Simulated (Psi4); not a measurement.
**SiCl3F (trichlorofluorosilane) at HSE06/cc-pVDZ**

What is the vertical singlet–triplet gap of SiCl3F (trichlorofluorosilane) at HSE06/cc-pVDZ? 

Program for the calculation: Psi4 1.11.

## Step 1: The molecule

SiCl3F: 5 atoms, total charge 0, spin state singlet. As SMILES, `F[Si](Cl)(Cl)Cl`. Geometry: relaxed at PBE0-D4/def2-TZVP.

Bond lengths: F1–Si2 1.575 Å, Si2–Cl3 2.014 Å, Si2–Cl4 2.014 Å, Si2–Cl5 2.014 Å. Angles: F1–Si2–Cl3 108.4°, F1–Si2–Cl4 108.4°, F1–Si2–Cl5 108.4°, Cl3–Si2–Cl4 110.6°, Cl3–Si2–Cl5 110.6°, Cl4–Si2–Cl5 110.6°.

## Step 2: A single-point energy at HSE06/cc-pVDZ

The input, input.json:

```json
{
 "schema_name": "qcschema_input",
 "schema_version": 1,
 "molecule": {
  "schema_name": "qcschema_molecule",
  "schema_version": 2,
  "symbols": ["F", "Si", "Cl", "Cl", "Cl"],
  "geometry": [1.63468869, -1.73244422, 1.98453368, 0.06544122, -0.06933405, 0.07944409, -3.03580722, 1.21031289, 1.87806651, -0.91203852, -2.24471118, -2.88744483, 2.24769694, 2.83617656, -1.05458056],
  "molecular_charge": 0,
  "molecular_multiplicity": 1,
  "fix_symmetry": "c1",
  "fix_com": true,
  "fix_orientation": true
 },
 "driver": "energy",
 "model": {
  "method": "hse06",
  "basis": "cc-pVDZ"
 },
 "keywords": {
  "puream": true,
  "e_convergence": 1e-09,
  "d_convergence": 1e-08,
  "scf_type": "pk",
  "dft_radial_points": 99,
  "dft_spherical_points": 590
 }
}
```

Started as:

```
$ psi4 --qcschema input.json -n 1 --memory 2200MB
```

stdout:

```text
[...]
  Running in c1 symmetry.
[...]
  Nuclear repulsion =  451.587219256816525
[...]
  Multiplicity = 1
[...]
  Nalpha       = 37
  Nbeta        = 37
[...]
    Number of basis functions: 86
[...]
   @RKS iter   1: -1769.50255916144351    1.31323e-01   4.70436e-03 DIIS/ADIIS
[...]
   @RKS iter  10: -1769.56723659582190    2.34195e-11   3.28071e-09 DIIS
[...]
    Orbital Energies [Eh]
    ---------------------
    Doubly Occupied:
       1A   -101.733036     2A   -101.733034     3A   -101.733033
       4A    -66.418954     5A    -24.799308     6A     -9.545352
       7A     -9.545314     8A     -9.545313     9A     -7.275897
      10A     -7.275895    11A     -7.275893    12A     -7.269318
      13A     -7.269316    14A     -7.269315    15A     -7.269272
      16A     -7.269270    17A     -7.269269    18A     -5.469786
      19A     -3.804897    20A     -3.803894    21A     -3.803893
      22A     -1.248328    23A     -0.898076    24A     -0.860920
      25A     -0.860918    26A     -0.583724    27A     -0.497588
      28A     -0.492091    29A     -0.492091    30A     -0.427010
      31A     -0.427009    32A     -0.380555    33A     -0.373051
      34A     -0.373050    35A     -0.348438    36A     -0.348436
[...]
  @RKS Final Energy: -1769.56723659582190
   => Energetics <=
    Nuclear Repulsion Energy =            451.5872192568165246
    One-Electron Energy =               -3346.5130184059880776
    Two-Electron Energy =                1213.9346596353786936
    DFT Exchange-Correlation Energy =     -88.5760970820292641
    Empirical Dispersion Energy =           0.0000000000000000
    VV10 Nonlocal Energy =                  0.0000000000000000
    Total Energy =                      -1769.5672365958218961
[...]
 Multipole Moments:
 ------------------------------------------------------------------------------------
     Multipole            Electronic (a.u.)      Nuclear  (a.u.)        Total (a.u.)
 ------------------------------------------------------------------------------------
 L = 1.  Multiply by 2.5417464519 to convert [e a0] to [Debye]
 Dipole X            :         13.1698491          -13.2741543           -0.1043052
 Dipole Y            :        -13.9569766           14.0675559            0.1105793
 Dipole Z            :         15.9876305          -16.1142806           -0.1266500
 Magnitude           :                                                    0.1978575
[...]
```

The result, in JSON:

```text
{
 "driver": "energy",
 "model": {
  "method": "hse06",
  "basis": "cc-pVDZ"
 },
 "success": true,
 "return_result": -1769.567236595822,
 "properties": {
  "calcinfo_nbasis": 86,
  "calcinfo_nmo": 86,
  "calcinfo_nalpha": 37,
  "calcinfo_nbeta": 37,
  "calcinfo_natom": 5,
  "nuclear_repulsion_energy": 451.5872192568165,
  "return_energy": -1769.567236595822,
  "scf_one_electron_energy": -3346.513018405988,
  "scf_two_electron_energy": 1213.9346596353787,
  "scf_xc_energy": -88.57609708202926,
  "scf_dipole_moment": [-0.10430522411203924, 0.11057927271042978, -0.12665004936017965],
  "scf_total_energy": -1769.567236595822,
  "scf_iterations": 10
 }
}
```

It took 53 s on 1 thread of Intel Xeon 6975P-C (Granite Rapids), shared host; peak memory 1 GiB.

## Step 3: The triplet at the same level

The input, cl3fsi.py:

```python
import psi4

psi4.set_memory(2200000000)
psi4.set_num_threads(1)
psi4.set_output_file('psi4.out', False)

m = psi4.geometry("""
0 3
F      0.865040    -0.916770     1.050170
Si     0.034630    -0.036690     0.042040
Cl    -1.606480     0.640470     0.993830
Cl    -0.482630    -1.187850    -1.527970
Cl     1.189430     1.500840    -0.558060
units angstrom
symmetry c1
no_reorient
no_com
""")

options = {'basis': 'cc-pVDZ', 'reference': 'uks', 'puream': True, 'e_convergence': 1e-09, 'd_convergence': 1e-08, 'scf_type': 'pk', 'dft_radial_points': 99, 'dft_spherical_points': 590, 'maxiter': 100}
psi4.set_options(options)

energy_value, wavefunction = psi4.energy("HSE06", molecule=m, return_wfn=True)
psi4.oeprop(wavefunction, "LOWDIN_CHARGES", "MULLIKEN_CHARGES", "DIPOLE", title="HSE06")
print('E =', round(energy_value, 9))
for k, v in sorted(psi4.core.scalar_variables().items()):
    print(f'{k:45s} {v:18.10f}')
```

Started as:

```
$ python cl3fsi.py
```

psi4.out:

```text
[...]
  Running in c1 symmetry.
[...]
  Nuclear repulsion =  451.587218960179257
[...]
  Multiplicity = 3
[...]
  Nalpha       = 38
  Nbeta        = 36
[...]
    Number of basis functions: 86
[...]
   @UKS iter   1: -1769.21431185398728    4.19570e-01   4.97787e-03 ADIIS/DIIS
[...]
   @UKS iter  19: -1769.29126546991097   -7.50333e-12   8.80070e-09 DIIS
[...]
   @S^2 Observed:                2.005286233E+00
[...]
    Orbital Energies [Eh]
    ---------------------
    Alpha Occupied:
       1A   -101.744040     2A   -101.744037     3A   -101.744036
       4A    -66.329030     5A    -24.777083     6A     -9.556909
       7A     -9.556869     8A     -9.556866     9A     -7.287831
      10A     -7.287827    11A     -7.287826    12A     -7.284524
      13A     -7.284523    14A     -7.284520    15A     -7.278693
      16A     -7.278690    17A     -7.278689    18A     -5.396516
      19A     -3.728453    20A     -3.728453    21A     -3.727037
      22A     -1.229170    23A     -0.909575    24A     -0.878010
      25A     -0.878008    26A     -0.577912    27A     -0.491814
      28A     -0.483369    29A     -0.483368    30A     -0.426950
      31A     -0.426949    32A     -0.396671    33A     -0.396669
      34A     -0.386612    35A     -0.370878    36A     -0.358483
[...]
  @UKS Final Energy: -1769.29126546991097
   => Energetics <=
    Nuclear Repulsion Energy =            451.5872189601792570
    One-Electron Energy =               -3346.9310488181963592
    Two-Electron Energy =                1214.6468212993863744
    DFT Exchange-Correlation Energy =     -88.5942569112801976
    Empirical Dispersion Energy =           0.0000000000000000
    VV10 Nonlocal Energy =                  0.0000000000000000
    Total Energy =                      -1769.2912654699109680
[...]
 Multipole Moments:
 ------------------------------------------------------------------------------------
     Multipole            Electronic (a.u.)      Nuclear  (a.u.)        Total (a.u.)
 ------------------------------------------------------------------------------------
 L = 1.  Multiply by 2.5417464519 to convert [e a0] to [Debye]
 Dipole X            :         13.1424457          -13.2741544           -0.1317087
 Dipole Y            :        -13.9280133           14.0675559            0.1395426
 Dipole Z            :         15.9544304          -16.1142805           -0.1598501
 Magnitude           :                                                    0.2497426
[...]
  Mulliken Charges: (a.u.)
   Center  Symbol    Alpha    Beta     Spin     Total
       1     F     4.63905  4.62749  0.01156 -0.26654
       2    SI     7.16504  6.52449  0.64055  0.31047
       3    CL     8.73198  8.28266  0.44932 -0.01463
       4    CL     8.73196  8.28269  0.44926 -0.01465
       5    CL     8.73197  8.28267  0.44931 -0.01464
   Total alpha = 38.00000, Total beta = 36.00000, Total charge =  0.00000
  Lowdin Charges: (a.u.)
   Center  Symbol    Alpha    Beta     Spin     Total
       1     F     4.56387  4.53589  0.02798 -0.09976
[...]
```

On the terminal:

```text
E = -1769.29126547
CURRENT ENERGY                                  -1769.2912654699
CURRENT REFERENCE ENERGY                        -1769.2912654699
DD SOLVATION ENERGY                                 0.0000000000
DFT FUNCTIONAL TOTAL ENERGY                     -1769.2912654699
DFT TOTAL ENERGY                                -1769.2912654699
DFT VV10 ENERGY                                     0.0000000000
DFT XC ENERGY                                     -88.5942569113
GRID ELECTRONS ALPHA                               38.0000000936
GRID ELECTRONS BETA                                36.0000000706
GRID ELECTRONS TOTAL                               74.0000001642
NUCLEAR REPULSION ENERGY                          451.5872189602
ONE-ELECTRON ENERGY                             -3346.9310488182
PCM POLARIZATION ENERGY                             0.0000000000
PE ENERGY                                           0.0000000000
SCF ITERATION ENERGY                            -1769.2912654699
SCF ITERATIONS                                     19.0000000000
SCF TOTAL ENERGY                                -1769.2912654699
TWO-ELECTRON ENERGY                              1214.6468212994
XC GRID RADIAL POINTS                              99.0000000000
XC GRID SPHERICAL POINTS                          590.0000000000
XC GRID TOTAL POINTS                           271400.0000000000
```

Wall time 81 s (1 thread of Intel Xeon 6975P-C (Granite Rapids), shared host); peak memory 1 GiB.

## Step 4: Results

At HSE06/cc-pVDZ:

```
                                        quantity           value
                           singlet: total energy  -1769.56724 Eh
                          singlet: dipole moment          0.50 D
                            singlet: HOMO energy        -9.18 eV
                            singlet: LUMO energy        -0.62 eV
                          singlet: HOMO–LUMO gap         8.56 eV
                           triplet: total energy  -1769.29127 Eh
                          triplet: dipole moment          0.63 D
     triplet: HOMO energy (highest over α and β)        -1.70 eV
                                   triplet: ⟨S²⟩           2.005
vertical energy of the triplet above the singlet        7.510 eV
```

**Reading.** At this shape the triplet lies 7.51 eV (173 kcal/mol) above the singlet. Mulliken charges (triplet) run from -0.27 on F1 to +0.31 on Si2.
